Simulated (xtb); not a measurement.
# CH7NOSi (SMILES NCO[SiH3]) at GFN2-xTB

Aim: a geometry optimisation of CH7NOSi. 

The calculation is run with xtb 6.7.1.

4 further runs of the same task are left out: 4 set aside as unsound or not needed.

### 1 The system as given

The species is CH7NOSi (11 atoms), meant as a singlet with charge 0. As SMILES, `NCO[SiH3]`. Geometry: relaxed at GFN2-xTB. This is one conformer, not always the lowest. The run starts from this shape.

Bond lengths: N1–C2 1.425 Å, C2–O3 1.408 Å, O3–Si4 1.618 Å, N1–H5 1.014 Å, N1–H6 1.014 Å, C2–H7 1.097 Å, C2–H8 1.097 Å, Si4–H9 1.466 Å, Si4–H10 1.453 Å, Si4–H11 1.466 Å. Some angles: N1–C2–O3 112.1°, C2–O3–Si4 129.7°, N1–C2–H7 108.7°, N1–C2–H8 108.7°, O3–C2–H7 109.3°, O3–C2–H8 109.3°, C2–N1–H5 110.4°, C2–N1–H6 110.4°, O3–Si4–H9 111.0°, O3–Si4–H10 99.6°.

### 2 A structure relaxation at GFN2-xTB

Contents of geom.xyz:

```xyz
11

N     -1.76409000     1.12242000    -0.26345000
C     -0.89159000     0.15414000     0.31368000
O      0.36038000     0.11811000    -0.32906000
Si     1.65409000    -0.80416000    -0.02110000
H     -1.92158000     0.91605000    -1.24375000
H     -1.35368000     2.04776000    -0.20310000
H     -1.36399000    -0.83365000     0.24151000
H     -0.74750000     0.39707000     1.37383000
H      2.14504000    -0.58093000     1.34159000
H      2.55325000    -0.31005000    -1.05015000
H      1.32967000    -2.22674000    -0.16002000
```

Command:

```sh
xtb geom.xyz --gfn 2 -c 0 --opt vtight | tee geom.out
```

The program printed:

```text
* xtb version 6.7.1
[...]
          :  # basis functions                  29          :
[...]
          :  # electrons                        26          :
[...]
          :  Hamiltonian                  GFN2-xTB          :
[...]
          :  net charge                          0          :
          :  unpaired electrons                  0          :
[...]
   *** convergence criteria satisfied after 12 iterations ***
[...]
   *** GEOMETRY OPTIMIZATION CONVERGED AFTER 3 ITERATIONS ***
[...]
   *** convergence criteria satisfied after 3 iterations ***
[...]
         ::                     SUMMARY                     ::
         :::::::::::::::::::::::::::::::::::::::::::::::::::::
         :: total energy             -14.469572138265 Eh    ::
         :: gradient norm              0.000076879641 Eh/a0 ::
         :: HOMO-LUMO gap              6.097763170879 eV    ::
         ::.................................................::
         :: SCC energy               -14.601351215431 Eh    ::
         :: -> isotropic ES            0.043660458635 Eh    ::
         :: -> anisotropic ES          0.002768901385 Eh    ::
         :: -> anisotropic XC          0.004755971849 Eh    ::
         :: -> dispersion             -0.005370646129 Eh    ::
         :: repulsion energy           0.131779077167 Eh    ::
         :: add. restraining           0.000000000000 Eh    ::
         :: total charge              -0.000000000000 e     ::
         :::::::::::::::::::::::::::::::::::::::::::::::::::::
[...]
        13        2.0000           -0.3945008             -10.7349 (HOMO)
        14                         -0.1704121              -4.6371 (LUMO)
[...]
     #   Z          covCN         q      C6AA      α(0)
     1   7 N        2.629    -0.340    28.762     7.965
     2   6 C        3.658     0.165    18.205     6.124
     3   8 O        1.620    -0.401    20.893     6.169
     4  14 Si       3.578     0.499    98.479    19.081
     5   1 H        0.860     0.160     1.336     1.811
     6   1 H        0.860     0.160     1.336     1.811
     7   1 H        0.924     0.023     2.687     2.564
     8   1 H        0.924     0.023     2.689     2.564
     9   1 H        0.918    -0.100     5.551     3.685
    10   1 H        0.921    -0.089     5.196     3.565
    11   1 H        0.918    -0.100     5.549     3.684
[...]
     #   Z sym  total        # sym  WBO       # sym  WBO       # sym  WBO
 ---------------------------------------------------------------------------
     1   7 N    3.046 --     2 C    1.058     6 H    0.959     5 H    0.959
     2   6 C    3.952 --     1 N    1.058     8 H    0.971     7 H    0.971
                             3 O    0.955
     3   8 O    2.248 --     4 Si   1.147     2 C    0.955
     4  14 Si   3.855 --     3 O    1.147    11 H    0.895     9 H    0.895
                            10 H    0.893
     5   1 H    0.974 --     1 N    0.959
     6   1 H    0.974 --     1 N    0.959
     7   1 H    0.999 --     2 C    0.971
     8   1 H    0.999 --     2 C    0.971
     9   1 H    0.990 --     4 Si   0.895
    10   1 H    0.992 --     4 Si   0.893
    11   1 H    0.990 --     4 Si   0.895
[...]
molecular dipole:
                 x           y           z       tot (Debye)
 q only:       -0.022      -0.065       0.084
   full:        0.008       0.021      -0.026       0.088
molecular quadrupole (traceless):
[...]
          | TOTAL ENERGY              -14.469572138265 Eh   |
          | GRADIENT NORM               0.000076879641 Eh/α |
          | HOMO-LUMO GAP               6.097763170879 eV   |
           -------------------------------------------------
[...]
```

Standard error:

```text
normal termination of xtb
```

Wall time 0.086 s (1 thread of Intel Xeon at 2.70GHz, shared host).

Steps, from the record of the run:

```csv
step,energy from the first frame kept (eV)
0,0.0000
1,0.0000
2,0.0000
```

After the run. Bond lengths: N1–C2 1.426 Å, C2–O3 1.408 Å, O3–Si4 1.618 Å, N1–H5 1.014 Å, N1–H6 1.014 Å, C2–H7 1.097 Å, C2–H8 1.097 Å, Si4–H9 1.466 Å, Si4–H10 1.453 Å, Si4–H11 1.466 Å. Some angles: N1–C2–O3 112.2°, C2–O3–Si4 129.6°, N1–C2–H7 108.7°, N1–C2–H8 108.7°, O3–C2–H7 109.3°, O3–C2–H8 109.3°, C2–N1–H5 110.4°, C2–N1–H6 110.4°, O3–Si4–H9 110.9°, O3–Si4–H10 99.6°.

### 3 Summary of results

Level: GFN2-xTB.

| quantity | value |
| --- | --- |
| total energy at the end | -14.46957 Eh |
| dipole moment | 0.09 D |
| HOMO energy | -10.73 eV |
| LUMO energy | -4.64 eV |
| HOMO–LUMO gap | 6.10 eV |
| dispersion energy | -14.10 kJ/mol |
| mean polarisability (D4 model) | 59.0 bohr³ |

At the final geometry: Bond lengths: N1–C2 1.426 Å, C2–O3 1.408 Å, O3–Si4 1.618 Å, N1–H5 1.014 Å, N1–H6 1.014 Å, C2–H7 1.097 Å, C2–H8 1.097 Å, Si4–H9 1.466 Å, Si4–H10 1.453 Å, Si4–H11 1.466 Å. Some angles: N1–C2–O3 112.2°, C2–O3–Si4 129.6°, N1–C2–H7 108.7°, N1–C2–H8 108.7°, O3–C2–H7 109.3°, O3–C2–H8 109.3°, C2–N1–H5 110.4°, C2–N1–H6 110.4°, O3–Si4–H9 110.9°, O3–Si4–H10 99.6°. The optimisation took 3 steps and changed the energy by -0.000 eV. Mulliken charges run from -0.40 on O3 to +0.50 on Si4.
